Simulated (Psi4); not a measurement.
# CIF2 (SMILES F[C](F)I): UTPSS/def2-SVP (core potential)

What is the energy change on altering one bond length of CIF2 at UTPSS/def2-SVP (core potential)? 

The calculation is run with Psi4 1.11.

6 further runs of the same task are left out: 5 that didn't finish, 1 set aside as unsound or not needed.

**1. The system as given**

The species is CIF2 (4 atoms), meant as a doublet with charge 0. SMILES: `F[C](F)I`. The shape is that of a PBE0-D4/def2-TZVP optimisation.

Bond lengths: F1–C2 1.314 Å, C2–F3 1.314 Å, C2–I4 2.114 Å. Angles: F1–C2–F3 109.8°, F1–C2–I4 114.8°, F3–C2–I4 114.8°.

**2. A single-point energy at UTPSS/def2-SVP (core potential)**

input.in

```
memory 1600 mb

molecule molecule1 {
  0 2
  F      1.211500     0.084400     0.645900
  C     -0.052600    -0.099200     0.339800
  F     -0.252800    -1.355400     0.012400
  I     -0.850600     1.309900    -1.018500
  units angstrom
  symmetry c1
}

set reference uks
set puream true
set e_convergence 1e-09
set d_convergence 1e-08
set scf_type pk
set dft_radial_points 99
set dft_spherical_points 590
set maxiter 200

e_tot, wfn = energy('tpss/def2-SVP', return_wfn=True)
oeprop(wfn, 'DIPOLE', 'WIBERG_LOWDIN_INDICES', 'QUADRUPOLE')
```

Run with:

```bash
psi4 -n 1 input.in input.out
```

input.out:

```text
[...]
    !!!  WARNING: ECP capability is in beta. Please check occupations closely.  !!!
[...]
  Running in c1 symmetry.
[...]
  Nuclear repulsion =  182.572059995854886
[...]
  Multiplicity = 2
[...]
  Nalpha       = 25
  Nbeta        = 24
[...]
    Number of basis functions: 68
[...]
   @UKS iter   1:  -534.94875510704674   -2.54733e+00   7.90731e-03 DIIS/ADIIS
[...]
   @UKS iter  14:  -535.14260968521069   -3.63798e-12   8.81851e-09 DIIS
[...]
   @S^2 Observed:                7.530183210E-01
[...]
    Orbital Energies [Eh]
    ---------------------
    Alpha Occupied:
       1A    -24.477569     2A    -24.477559     3A    -10.200036
       4A     -6.666144     5A     -4.727600     6A     -4.711263
       7A     -4.710248     8A     -1.842596     9A     -1.837947
      10A     -1.837207    11A     -1.823575    12A     -1.823561
      13A     -1.220359    14A     -1.156881    15A     -0.700041
      16A     -0.616074    17A     -0.540792    18A     -0.498086
      19A     -0.492074    20A     -0.414134    21A     -0.390052
      22A     -0.366917    23A     -0.268984    24A     -0.257670
      25A     -0.201679
    Alpha Virtual:
[...]
  @UKS Final Energy:  -535.14260968521069
   => Energetics <=
    Nuclear Repulsion Energy =            182.5720599958548860
    One-Electron Energy =               -1210.2286379455042606
    Two-Electron Energy =                 540.9516477780531432
    DFT Exchange-Correlation Energy =     -48.4376795136145262
    Empirical Dispersion Energy =           0.0000000000000000
    VV10 Nonlocal Energy =                  0.0000000000000000
    Total Energy =                       -535.1426096852106866
[...]
 Multipole Moments:
 ------------------------------------------------------------------------------------
     Multipole            Electronic (a.u.)      Nuclear  (a.u.)        Total (a.u.)
 ------------------------------------------------------------------------------------
 L = 1.  Multiply by 2.5417464519 to convert [e a0] to [Debye]
 Dipole X            :        -22.8692343           22.8226625           -0.0465718
 Dipole Y            :         34.6894160          -34.6070108            0.0824052
 Dipole Z            :        -25.9859335           25.9061993           -0.0797341
 Magnitude           :                                                    0.1237622
 L = 2.  Multiply by 1.3450342976 to convert [e a0^2] to [Debye ang]
 Quadrupole XX       :       -143.6353274          112.2827779          -31.3525496
 Quadrupole XY       :         80.9942372          -81.6280905           -0.6338534
[...]
```

Run time: 18 s. Hardware: 1 thread of Intel Xeon 6975P-C (Granite Rapids), shared host; peak memory 1.2 GiB.

**3. The distorted shape at the same level**

input.dat

```
memory 1.6 GB

molecule geom {
  0 2
  F      2.74180930    -0.63936049     1.99062805
  C      0.35300651    -0.98631420     1.41218288
  F     -0.02531666    -3.36018816     0.79348655
  I     -1.60740104     2.47535225    -1.92468606
  units bohr
  symmetry c1
}

set {
  basis                def2-SVP
  reference            uks
  puream               true
  e_convergence        1e-09
  d_convergence        1e-08
  scf_type             pk
  dft_radial_points    99
  dft_spherical_points 590
  maxiter              200
}

e_tot, wfn = energy("tpss", return_wfn=True)
oeprop(wfn, "LOWDIN_CHARGES", "MULLIKEN_CHARGES", "DIPOLE")
print_variables()
```

Run with:

```bash
psi4 -i input.dat -o output.dat -n 1
```

output.dat (excerpt; [...] marks lines left out):

```text
[...]
    !!!  WARNING: ECP capability is in beta. Please check occupations closely.  !!!
[...]
  Running in c1 symmetry.
[...]
  Nuclear repulsion =  160.225168109744573
[...]
  Multiplicity = 2
[...]
  Nalpha       = 25
  Nbeta        = 24
[...]
    Number of basis functions: 68
[...]
   @UKS iter   1:  -534.79082783843842   -2.69539e+00   9.22652e-03 ADIIS/DIIS
[...]
   @UKS iter  16:  -535.12127104242313   -3.52429e-12   8.55865e-09 DIIS
[...]
   @S^2 Observed:                7.707101287E-01
[...]
  @UKS Final Energy:  -535.12127104242313
   => Energetics <=
    Nuclear Repulsion Energy =            160.2251681097445726
    One-Electron Energy =               -1165.4229589168614893
    Two-Electron Energy =                 518.3812118954242578
    DFT Exchange-Correlation Energy =     -48.3046921307304800
    Empirical Dispersion Energy =           0.0000000000000000
    VV10 Nonlocal Energy =                  0.0000000000000000
    Total Energy =                       -535.1212710424231318
[...]
 Multipole Moments:
 ------------------------------------------------------------------------------------
     Multipole            Electronic (a.u.)      Nuclear  (a.u.)        Total (a.u.)
 ------------------------------------------------------------------------------------
 L = 1.  Multiply by 2.5417464519 to convert [e a0] to [Debye]
 Dipole X            :        -27.0851575           27.4151961            0.3300386
 Dipole Y            :         42.2240487          -42.7164527           -0.4924039
 Dipole Z            :        -33.3670597           33.7232881            0.3562284
 Magnitude           :                                                    0.6915821
[...]
  Mulliken Charges: (a.u.)
   Center  Symbol    Alpha    Beta     Spin     Total
       1     F     4.55210  4.52216  0.02994 -0.07427
       2     C     3.07196  2.67763  0.39433  0.25041
       3     F     4.55209  4.52215  0.02994 -0.07425
       4     I    12.82385 12.27805  0.54580 -0.10190
   Total alpha = 25.00000, Total beta = 24.00000, Total charge = -0.00000
  Lowdin Charges: (a.u.)
   Center  Symbol    Alpha    Beta     Spin     Total
       1     F     4.50610  4.46479  0.04131  0.02911
       2     C     3.18317  2.78617  0.39700  0.03067
[...]
```

Wall time 20 s (1 thread of Intel Xeon 6975P-C (Granite Rapids), shared host); peak memory 1.1 GiB.

**4. Outcome**

Level: UTPSS/def2-SVP (core potential).

| quantity | value |
| --- | --- |
| first shape: total energy | -535.14261 Eh |
| first shape: dipole moment | 0.31 D |
| first shape: HOMO energy (highest over α and β) | -5.49 eV |
| first shape: LUMO energy (lowest over α and β) | -3.39 eV |
| first shape: ⟨S²⟩ | 0.753 |
| distorted shape: total energy | -535.12127 Eh |
| distorted shape: dipole moment | 1.76 D |
| distorted shape: HOMO energy (highest over α and β) | -6.33 eV |
| distorted shape: LUMO energy (lowest over α and β) | -5.18 eV |
| distorted shape: ⟨S²⟩ | 0.771 |
| energy change with the C2–I4 bond stretched from 2.114 to 2.748 Å | 0.581 eV |

What this shows: With the C2–I4 bond stretched from 2.114 to 2.748 Å the energy rises by 0.58 eV (13.4 kcal/mol). The first shape isn't relaxed at this level, so the change isn't measured from a minimum. Mulliken charges (distorted shape) run from -0.10 on I4 to +0.25 on C2; they depend strongly on the basis.
